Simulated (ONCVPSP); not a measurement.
# Thorium: generating and testing an ONCV potential

Do these settings give a usable potential? It is generated, then checked for transferability, scattering, ghosts and hardness.

The numbers are computed with ONCVPSP 4.0.1 (Wu-Cohen, non-relativistic, spin-unpolarised reference atom).

## 1. Starting point

Typed settings, in words:

```
element                 : thorium (Th, Z = 90)
type                    : optimised norm-conserving Vanderbilt (ONCV)
frozen core             : [Xe] 4f14 5d10
valence charge          : 12
reference configuration : 5f1 6s2 6p6 6d1 7s2
partial waves           : 6s+7s: rc 3.00 bohr, ncon 4, nbas 9, qcut 5.1 1/bohr, 2 projectors; 6p: rc 2.70 bohr, ncon 4, nbas 7, qcut 4.1 1/bohr, 2 projectors, debl 3.3 Ha; 6d: rc 2.70 bohr, ncon 4, nbas 7, qcut 4 1/bohr, 2 projectors, debl 3.2 Ha; 5f: rc 1.75 bohr, ncon 4, nbas 9, qcut 11.4 1/bohr, 2 projectors, debl 2 Ha
local potential         : polynomial inside 1.25 bohr (lpopt 5, dvloc0 3 Ha)
core correction         : Teter function, fcfact 2.5, rcfact 1
```

## 2. Generating the potential

Th.dat

```
# ATOM AND REFERENCE CONFIGURATION
# atsym  z   nc   nv     iexc    psfile
  Th 90.00   13    5  -118130      upf
#
#   n    l    f
    1    0    2.00
    2    0    2.00
    2    1    6.00
    3    0    2.00
    3    1    6.00
    3    2   10.00
    4    0    2.00
    4    1    6.00
    4    2   10.00
    4    3   14.00
    5    0    2.00
    5    1    6.00
    5    2   10.00
    5    3    1.00
    6    0    2.00
    6    1    6.00
    6    2    1.00
    7    0    2.00
#
# PSEUDOPOTENTIAL AND OPTIMIZATION
# lmax
    3
#
#   l,   rc,      ep,       ncon, nbas, qcut
    0    3.00    0.00    4    9    5.10
    1    2.70    0.00    4    7    4.10
    2    2.70    0.00    4    7    4.00
    3    1.75    0.00    4    9   11.40
#
# LOCAL POTENTIAL
# lloc, lpopt,  rc(5),   dvloc0
    4    5    1.25    3.00
#
# VANDERBILT-KLEINMAN-BYLANDER PROJECTORs
# l, nproj, debl
    0    2    4.00
    1    2    3.30
    2    2    3.20
    3    2    2.00
#
# MODEL CORE CHARGE
# icmod, fcfact, rcfact
    3    2.50    1.00
#
# LOG DERIVATIVE ANALYSIS
# epsh1, epsh2, depsh
   -3.00    5.00    0.02
#
# OUTPUT GRID
# rlmax, drl
    6.00    0.01
#
# TEST CONFIGURATIONS
# ncnf
    4
# nvcnf
#   n    l    f
    5
    5    3    0.00
    6    0    2.00
    6    1    6.00
    6    2    2.00
    7    0    2.00
#
    5
    5    3    0.00
    6    0    2.00
    6    1    6.00
    6    2    2.00
    7    0    1.00
#
    5
    5    3    0.00
    6    0    2.00
    6    1    6.00
    6    2    2.00
    7    0    0.00
#
    5
    5    3    0.00
    6    0    2.00
    6    1    6.00
    6    2    3.00
    7    0    0.00
#
```

On the command line:

```console
oncvpspnr.x < Th.dat > Th.out
```

The output, Th.out (without the consistency checks and plot data):

```text
ONCVPSP  (Optimized Norm-Conservinng Vanderbilt PSeudopotential)
scalar-relativistic version 4.0.1

#   n    l    f        energy (Ha)
    1    0    2.00    -3.5261833E+03
    2    0    2.00    -6.0840398E+02
    2    1    6.00    -5.8817121E+02
    3    0    2.00    -1.5192231E+02
    3    1    6.00    -1.4207000E+02
    3    2   10.00    -1.2364135E+02
    4    0    2.00    -3.7648478E+01
    4    1    6.00    -3.3144649E+01
    4    2   10.00    -2.4756228E+01
    4    3   14.00    -1.3181017E+01
    5    0    2.00    -8.0999112E+00
    5    1    6.00    -6.3954263E+00
    5    2   10.00    -3.4441013E+00
    5    3    1.00    -2.5887309E-01
    6    0    2.00    -1.2400945E+00
    6    1    6.00    -7.7051782E-01
    6    2    1.00    -1.3697869E-01
    7    0    2.00    -1.2472184E-01

Reference configufation results
  iterations    27
  all-electron total energy (Ha)   -2.43626774D+04

Begin loop to  construct optimized pseudo wave functions
and semi-local pseudopoentials for all angular momenta

Calculating optimized projector #   1

 for l=   0

    Fraction of norm inside rc  0.973327
    Optimizing pswf for qcut=   5.09 a_B^-1,  ecut=  12.98 Ha
    Residual kinetic energy error=  7.75D-09 Ha

    Energy error per electron        Cutoff
         Ha          eV             Ha
         0.01000     0.27211        5.08
         0.00100     0.02721        7.10
         0.00010     0.00272        8.67
         0.00001     0.00027       10.07

Calculating optimized projector #   2

 for l=   0

    Fraction of norm inside rc  0.102484
    Optimizing pswf for qcut=   5.09 a_B^-1,  ecut=  12.98 Ha
    Residual kinetic energy error=  1.07D-08 Ha

    Energy error per electron        Cutoff
         Ha          eV             Ha
         0.01000     0.27211        3.91
         0.00100     0.02721        6.58
         0.00010     0.00272        8.41
         0.00001     0.00027        9.95

   Wellstate for l =  1  n =  9
     eigenvalue =   2.5295
     asymptotic potential =   3.0295
     half-point radius =  4.7778

Calculating optimized projector #   1

 for l=   1

    Fraction of norm inside rc  0.866058
    Optimizing pswf for qcut=   4.09 a_B^-1,  ecut=   8.37 Ha
    Residual kinetic energy error=  7.22D-05 Ha

    Energy error per electron        Cutoff
         Ha          eV             Ha
         0.01000     0.27211        2.77
         0.00100     0.02721        5.80
         0.00010     0.00272        8.11
         0.00001     0.00027       18.96

Calculating optimized projector #   2

 for l=   1

    Fraction of norm inside rc  0.171256
    Optimizing pswf for qcut=   4.09 a_B^-1,  ecut=   8.37 Ha
    Residual kinetic energy error=  1.97D-03 Ha

    Energy error per electron        Cutoff
         Ha          eV             Ha
         0.01000     0.27211        6.64
         0.00100     0.02721       10.01
         0.00010     0.00272       25.78
         0.00001     0.00027       30.10

   Wellstate for l =  2  n =  9
     eigenvalue =   3.0630
     asymptotic potential =   3.5630
     half-point radius =  4.7936

Calculating optimized projector #   1

 for l=   2

    Fraction of norm inside rc  0.445311
    Optimizing pswf for qcut=   4.00 a_B^-1,  ecut=   8.00 Ha
    Residual kinetic energy error=  2.74D-05 Ha

    Energy error per electron        Cutoff
         Ha          eV             Ha
         0.01000     0.27211        3.20
         0.00100     0.02721        4.24
         0.00010     0.00272        5.65
         0.00001     0.00027       14.82

Calculating optimized projector #   2

 for l=   2

    Fraction of norm inside rc  0.171409
    Optimizing pswf for qcut=   4.00 a_B^-1,  ecut=   8.00 Ha
    Residual kinetic energy error=  2.06D-03 Ha

    Energy error per electron        Cutoff
         Ha          eV             Ha
         0.01000     0.27211        5.75
         0.00100     0.02721        9.26
         0.00010     0.00272       28.18
         0.00001     0.00027       32.89

   Wellstate for l =  3  n =  7
     eigenvalue =   1.7411
     asymptotic potential =   2.2411
     half-point radius =  4.2361

Calculating optimized projector #   1

 for l=   3

    Fraction of norm inside rc  0.740222
    Optimizing pswf for qcut=  11.40 a_B^-1,  ecut=  64.97 Ha
    Residual kinetic energy error=  9.16D-09 Ha

    Energy error per electron        Cutoff
         Ha          eV             Ha
         0.01000     0.27211       34.86
         0.00100     0.02721       42.43
         0.00010     0.00272       48.71
         0.00001     0.00027       53.82

Calculating optimized projector #   2

 for l=   3

    Fraction of norm inside rc  0.086781
    Optimizing pswf for qcut=  11.40 a_B^-1,  ecut=  64.97 Ha
    Residual kinetic energy error=  2.00D-08 Ha

    Energy error per electron        Cutoff
         Ha          eV             Ha
         0.01000     0.27211       33.07
         0.00100     0.02721       41.77
         0.00010     0.00272       48.83
         0.00001     0.00027       54.53

Construct Vanderbilt / Kleinmman-Bylander projectors

B matrix Hermiticity error, ll=   0
   1   2    2.7946E-09

  Orthonormal projector coefficients  8.7500E+00  7.8003E-01

B matrix Hermiticity error, ll=   1
   1   2    4.4372E-08

  Orthonormal projector coefficients  8.3352E+00  1.1068E+00

B matrix Hermiticity error, ll=   2
   1   2    7.0951E-08

  Orthonormal projector coefficients  5.7881E+00  6.7533E-01

B matrix Hermiticity error, ll=   3
   1   2   -8.7085E-09

  Orthonormal projector coefficients -3.6236E+00 -9.1415E-01

Model core correction analysis
  based on d2Exc/dn_idn_j

d2excae - all-electron derivatives

   -1.581383D-02   -1.394673D-02   -1.168910D-02   -5.451787D-03
   -1.617332D-03
   -1.394644D-02   -2.104290D-02   -1.917683D-02   -9.025365D-03
   -1.447218D-03
   -1.168885D-02   -1.917684D-02   -1.918611D-02   -1.187642D-02
   -2.291140D-03
   -5.451391D-03   -9.025209D-03   -1.187583D-02   -1.699574D-02
   -1.186138D-02
   -1.617222D-03   -1.447387D-03   -2.291347D-03   -1.185563D-02
   -2.324403D-02

d2excps - pseudofunction derivatives with no core correction

   -4.559291D-02   -2.901990D-02   -2.155734D-02   -7.425658D-03
   -3.097685D-03
   -2.902318D-02   -2.683640D-02   -2.262367D-02   -1.001496D-02
   -2.079851D-03
   -2.155994D-02   -2.262403D-02   -2.150884D-02   -1.261840D-02
   -2.676443D-03
   -7.425663D-03   -1.001495D-02   -1.261788D-02   -1.719854D-02
   -1.194603D-02
   -3.098195D-03   -2.080057D-03   -2.676668D-03   -1.194028D-02
   -2.329877D-02

rms 2nd derivative error    8.038012E-03

rmatch, rhocmatch    1.3745    2.7169

Teter function model core charge with specified parameters

d2excps - pseudofunction derivatives with core correction

   -3.660524D-02   -2.517790D-02   -1.925399D-02   -7.086531D-03
   -2.695792D-03
   -2.517965D-02   -2.450875D-02   -2.158127D-02   -9.894478D-03
   -1.845749D-03
   -1.925533D-02   -2.158143D-02   -2.094710D-02   -1.255745D-02
   -2.562072D-03
   -7.086497D-03   -9.894447D-03   -1.255695D-02   -1.719970D-02
   -1.192987D-02
   -2.695953D-03   -1.845962D-03   -2.562292D-03   -1.192412D-02
   -2.327581D-02

rms 2nd derivative error    5.784083E-03

Pseudoatom total energy  -34.527820

Diagnostic tests using Vanderbilt-Kleinman-Bylander pseudopotentials
  1 or more projectors used as specified by nproj input data

   l    rcore       rmatch      e in        delta e   norm test  slope test

   0   3.0093378   3.1007078  -1.2400945   0.0000000   1.0000001   1.0000002
   0   3.0093378   3.1007078  -0.1247218  -0.0000000   1.0000000   1.0000000

   1   2.7021365   2.7841793  -0.7705178   0.0000002   1.0000002   1.0000004
   1   2.7021365   2.7841793   2.5294822  -0.0000000   0.9999999   0.9999999

   2   2.7021365   2.7841793  -0.1369787   0.0000000   1.0000000   1.0000001
   2   2.7021365   2.7841793   3.0630213   0.0000001   1.0000000   1.0000000

   3   1.7565183   1.8098500  -0.2588731  -0.0000000   1.0000000   0.9999999
   3   1.7565183   1.8098500   1.7411269  -0.0000000   1.0000000   1.0000000

 Testing for bound ghosts
   n   l    E NL Schr. Eq   E Basis Diag.   E Cutoff

       0                       -6.324380     38.84  WARNING - GHOST(-)
   1   0       -1.240094       -1.240082     38.84
   2   0       -0.124722       -0.118037     38.84

   2   1       -0.770518       -0.770506     30.64

   3   2       -0.136979       -0.134987     35.25

   4   3       -0.258873       -0.257711    160.01

 Testing for highly-localized positive-energy ghosts
       l    <radius>/rc     E Basis Diag.   E Cutoff

       1        0.347292        1.182122     30.64  WARNING - GHOST(+)

       2        0.675974        4.140549     35.25  WARNING - GHOST(+)

Test configuration 0

   n   l     f        eae           eps        diff
   1   0  2.0000-3526.18330570
   2   0  2.0000 -608.40397620
   2   1  6.0000 -588.17120815
   3   0  2.0000 -151.92231449
   3   1  6.0000 -142.07000416
   3   2 10.0000 -123.64135321
   4   0  2.0000  -37.64847848
   4   1  6.0000  -33.14464897
   4   2 10.0000  -24.75622844
   4   3 14.0000  -13.18101707
   5   0  2.0000   -8.09991121
   5   1  6.0000   -6.39542634
   5   2 10.0000   -3.44410126
   5   3  1.0000   -0.25887309   -0.25887314   -4.64D-08
   6   0  2.0000   -1.24009447   -1.24009444    2.54D-08
   6   1  6.0000   -0.77051782   -0.77051763    1.81D-07
   6   2  1.0000   -0.13697869   -0.13697869    2.94D-09
   7   0  2.0000   -0.12472184   -0.12472185   -2.36D-09

    Total energies and differences
      AE_ref= -2.43626774D+04  AE_tst= -2.43626774D+04  dif=  0.00D+00
      PS_ref= -3.45278198D+01  PS_tst= -3.45278198D+01  dif=  2.84D-14
      PSP excitation error= -2.84D-14

Test configuration 1

   n   l     f        eae           eps        diff
   1   0  2.0000-3526.36817402
   2   0  2.0000 -608.60096333
   2   1  6.0000 -588.36548955
   3   0  2.0000 -152.13196491
   3   1  6.0000 -142.27924941
   3   2 10.0000 -123.84949558
   4   0  2.0000  -37.85248260
   4   1  6.0000  -33.34862186
   4   2 10.0000  -24.96032963
   4   3 14.0000  -13.38686090
   5   0  2.0000   -8.29177662
   5   1  6.0000   -6.58389267
   5   2 10.0000   -3.62202125
   6   0  2.0000   -1.32803030   -1.33442112   -6.39D-03
   6   1  6.0000   -0.84257028   -0.84454374   -1.97D-03
   6   2  2.0000   -0.16932907   -0.16712351    2.21D-03
   7   0  2.0000   -0.13197430   -0.13247046   -4.96D-04

    Total energies and differences
      AE_ref= -2.43626774D+04  AE_tst= -2.43625088D+04  dif=  1.69D-01
      PS_ref= -3.45278198D+01  PS_tst= -3.43590107D+01  dif=  1.69D-01
      PSP excitation error= -1.92D-04

Test configuration 2

   n   l     f        eae           eps        diff
   1   0  2.0000-3526.57423635
   2   0  2.0000 -608.80653990
   2   1  6.0000 -588.57108347
   3   0  2.0000 -152.33761473
   3   1  6.0000 -142.48489878
   3   2 10.0000 -124.05511009
   4   0  2.0000  -38.05811360
   4   1  6.0000  -33.55425129
   4   2 10.0000  -25.16595104
   4   3 14.0000  -13.59248832
   5   0  2.0000   -8.49712434
   5   1  6.0000   -6.78919001
   5   2 10.0000   -3.82715352
   6   0  2.0000   -1.53249489   -1.53933829   -6.84D-03
   6   1  6.0000   -1.04671464   -1.04892552   -2.21D-03
   6   2  2.0000   -0.36449914   -0.36215358    2.35D-03
   7   0  1.0000   -0.29583390   -0.29666201   -8.28D-04

    Total energies and differences
      AE_ref= -2.43626774D+04  AE_tst= -2.43622959D+04  dif=  3.82D-01
      PS_ref= -3.45278198D+01  PS_tst= -3.41454626D+01  dif=  3.82D-01
      PSP excitation error= -8.46D-04

Test configuration 3

   n   l     f        eae           eps        diff
   1   0  2.0000-3526.81164025
   2   0  2.0000 -609.04324714
   2   1  6.0000 -588.80781314
   3   0  2.0000 -152.57438726
   3   1  6.0000 -142.72167309
   3   2 10.0000 -124.29184519
   4   0  2.0000  -38.29478947
   4   1  6.0000  -33.79092444
   4   2 10.0000  -25.40261348
   4   3 14.0000  -13.82916119
   5   0  2.0000   -8.73316627
   5   1  6.0000   -7.02513302
   5   2 10.0000   -4.06278729
   6   0  2.0000   -1.76617297   -1.77362459   -7.45D-03
   6   1  6.0000   -1.27901530   -1.28151478   -2.50D-03
   6   2  2.0000   -0.58206377   -0.57943537    2.63D-03

    Total energies and differences
      AE_ref= -2.43626774D+04  AE_tst= -2.43619136D+04  dif=  7.64D-01
      PS_ref= -3.45278198D+01  PS_tst= -3.37621838D+01  dif=  7.66D-01
      PSP excitation error= -1.82D-03

Test configuration 4

   n   l     f        eae           eps        diff
   1   0  2.0000-3526.48904692
   2   0  2.0000 -608.71941751
   2   1  6.0000 -588.48403782
   3   0  2.0000 -152.25114986
   3   1  6.0000 -142.39841027
   3   2 10.0000 -123.96838972
   4   0  2.0000  -37.97215926
   4   1  6.0000  -33.46829427
   4   2 10.0000  -25.07995552
   4   3 14.0000  -13.50650515
   5   0  2.0000   -8.41198744
   5   1  6.0000   -6.70408317
   5   2 10.0000   -3.74206587
   6   0  2.0000   -1.45353417   -1.46262359   -9.09D-03
   6   1  6.0000   -0.97248097   -0.97617779   -3.70D-03
   6   2  3.0000   -0.30737722   -0.30572055    1.66D-03

    Total energies and differences
      AE_ref= -2.43626774D+04  AE_tst= -2.43623553D+04  dif=  3.22D-01
      PS_ref= -3.45278198D+01  PS_tst= -3.42016877D+01  dif=  3.26D-01
      PSP excitation error= -3.98D-03
```

The banner says scalar-relativistic, but this is the non-relativistic program.

Run time: 9.5 s. Hardware: 1 thread, shared host.

Partial waves on a coarse radial grid (AE all-electron, PS pseudo):

```csv
r (bohr),6s AE,6s PS
0.150,-0.2129,0.0593
0.300,0.3415,0.1265
0.450,-0.1090,0.2075
0.600,-0.4869,0.3037
0.750,-0.3976,0.4122
0.900,-0.0516,0.5256
1.050,0.3263,0.6341
1.200,0.6236,0.7271
1.350,0.8114,0.7954
1.500,0.9003,0.8333
1.650,0.9137,0.8389
1.800,0.8757,0.8143
1.950,0.8067,0.7648
2.100,0.7221,0.6977
2.250,0.6326,0.6204
2.400,0.5451,0.5401
2.550,0.4636,0.4620
2.700,0.3901,0.3898
2.850,0.3255,0.3255
3.000,0.2698,0.2698
3.150,0.2224,0.2224
3.300,0.1825,0.1825
3.450,0.1492,0.1492
3.600,0.1217,0.1217
3.750,0.0990,0.0990
3.900,0.0803,0.0803
```

Densities times 4π (e/bohr³); a dash where the program caps the true core:

```csv
r (bohr),pseudo valence,true core,model core
0.150,0.3812,–,6.541
0.450,1.043,–,4.823
0.750,2.441,–,2.572
1.050,2.963,–,0.9478
1.350,2.724,3.135,0.2185
1.650,2.163,0.5368,0.02456
1.950,1.467,0.09017,0.0004031
2.250,0.8625,0.01525,0.0001383
2.550,0.4661,0.002609,3.212e-05
2.850,0.2545,0.0004514,2.743e-06
3.150,0.1502,7.91e-05,4.182e-06
3.450,0.09783,1.398e-05,0
3.750,0.06947,2.487e-06,7e-07
```

## 3. The configuration tests of the same run

The tests as a table, with energies relative to 5f1 6s2 6p6 6d1 7s2.

| valence configuration | charge | ΔE all-electron (eV) | error AE − PS (meV) |
| --- | --- | --- | --- |
| 5f0 6s2 6p6 6d2 7s2 | 0 | 4.588 | -5.2 |
| 5f0 6s2 6p6 6d2 7s1 | +1 | 10.381 | -23 |
| 5f0 6s2 6p6 6d2 7s0 | +2 | 20.784 | -50 |
| 5f0 6s2 6p6 6d3 7s0 | +1 | 8.766 | -108 |

## 4. Scattering by logarithmic derivatives

Taken from the files of the generation run. The phase is arctan(r·R′/R) of the radial function R, unwrapped, with energies in Ha. A pole is an energy at which the radial function vanishes at the test radius. The pseudo phase is shifted by a multiple of π to meet the all-electron one at the reference energy. Levels narrower than the energy grid can be missing from the poles. The last column is the largest difference on the grid between −0.5 and +0.5 Ha.

| channel | radius (bohr) | reference (Ha) | poles AE | poles PS | window around the reference with phases within 0.05 rad (Ha) | largest difference near zero (rad) |
| --- | --- | --- | --- | --- | --- | --- |
| s | 3.05 | -0.12 | -1.15, 1.79 | -1.15, 1.75, 4.40 | below 2.7 | 0.001 |
| p | 2.73 | -0.77 | -0.43, 3.39 | -0.43, 1.17, 3.39 | below 0.7 | 0.011 |
| d | 2.73 | -0.14 | 0.69, 4.67 | 0.68, 4.10 | below 2.1 | 0.001 |
| f | 1.78 | -0.26 | 0.51 | 0.51 | the whole range | 0.000 |

Phases (rad) along the scan:

```csv
E (Ha),p AE,p PS,s AE,s PS
-2.98,1.363,1.363,1.391,1.391
-2.54,1.331,1.331,1.365,1.365
-2.10,1.278,1.277,1.319,1.319
-1.66,1.164,1.162,1.191,1.191
-1.22,0.660,0.656,-1.434,-1.434
-0.78,-1.267,-1.267,-1.810,-1.810
-0.34,-1.612,-1.613,-2.060,-2.060
0.10,-1.768,-1.774,-3.084,-3.084
0.54,-1.991,-2.018,-4.299,-4.300
0.98,-2.804,-3.181,-4.555,-4.556
1.42,-4.149,-7.221,-4.657,-4.660
1.86,-4.470,-7.609,-4.722,-4.728
2.30,-4.586,-7.727,-4.781,-4.796
2.74,-4.649,-7.791,-4.860,-4.917
3.18,-4.694,-7.835,-5.041,-5.787
3.62,-4.732,-7.873,-6.261,-7.621
4.06,-4.770,-7.912,-7.519,-7.790
4.50,-4.818,-7.963,-7.698,-7.871
4.94,-4.894,-8.053,-7.767,-7.971
```

## 5. Plane-wave cutoff and ghosts

Read off the output, the cutoffs (Ha) at which the residual kinetic energy of the hardest occupied pseudo-wave falls to 1 and 0.1 mHa per electron: 42 Ha and 49 Ha.

The program's own ghost test: GHOST(-) flagged for s at -172.1 eV; GHOST(+) flagged for p at 32.2 eV, d at 112.7 eV.

Cutoff (Ha) at which the first wave of each channel reaches a given error (Ha per electron):

```csv
error,s,p,d,f
1.0e-02,5.1,2.8,3.2,34.9
3.2e-03,6.2,3.7,3.7,38.8
1.0e-03,7.1,5.8,4.2,42.4
3.2e-04,8.0,7.0,4.9,45.8
1.0e-04,8.7,8.1,5.6,48.7
3.2e-05,9.4,12.6,7.5,51.4
1.0e-05,10.1,19.0,14.8,53.8
```

## 6. Results

```
                                                quantity                              value
  cutoffs for 1 and 0.1 mHa per electron, occupied waves                    42 Ha and 49 Ha
                                            bound ghosts                    s at -172.10 eV
                                          GHOST(+) flags            p at 32 eV, d at 113 eV
                            largest test error (AE − PS)  -108 meV, for 5f0 6s2 6p6 6d3 7s0
largest phase difference near zero energy, channels read                          0.011 rad
 rms error of d²Exc/dn², without and with the model core                  8.04 and 5.78 mHa
```

**Reading.** A bound ghost (s) makes it unfit for use: electrons can fall into a state that the atom doesn't have. The worst unpolarised test, 5f0 6s2 6p6 6d3 7s0, is off by 108 meV on 8.8 eV; by total energies transferability rates as poor. By its cutoff, 42 Ha for the looser tolerance, it is hard. At the looser tolerance the 5f wave is the slowest; 6s needs 7 Ha. Near zero energy the phases of the channels with partial waves agree within 0.011 rad. The program also flags highly localised states, GHOST(+) (p, d). A non-relativistic atom is unphysical at this Z; the numbers test the scheme, not the element. All of this concerns the isolated atom, not yet a solid.
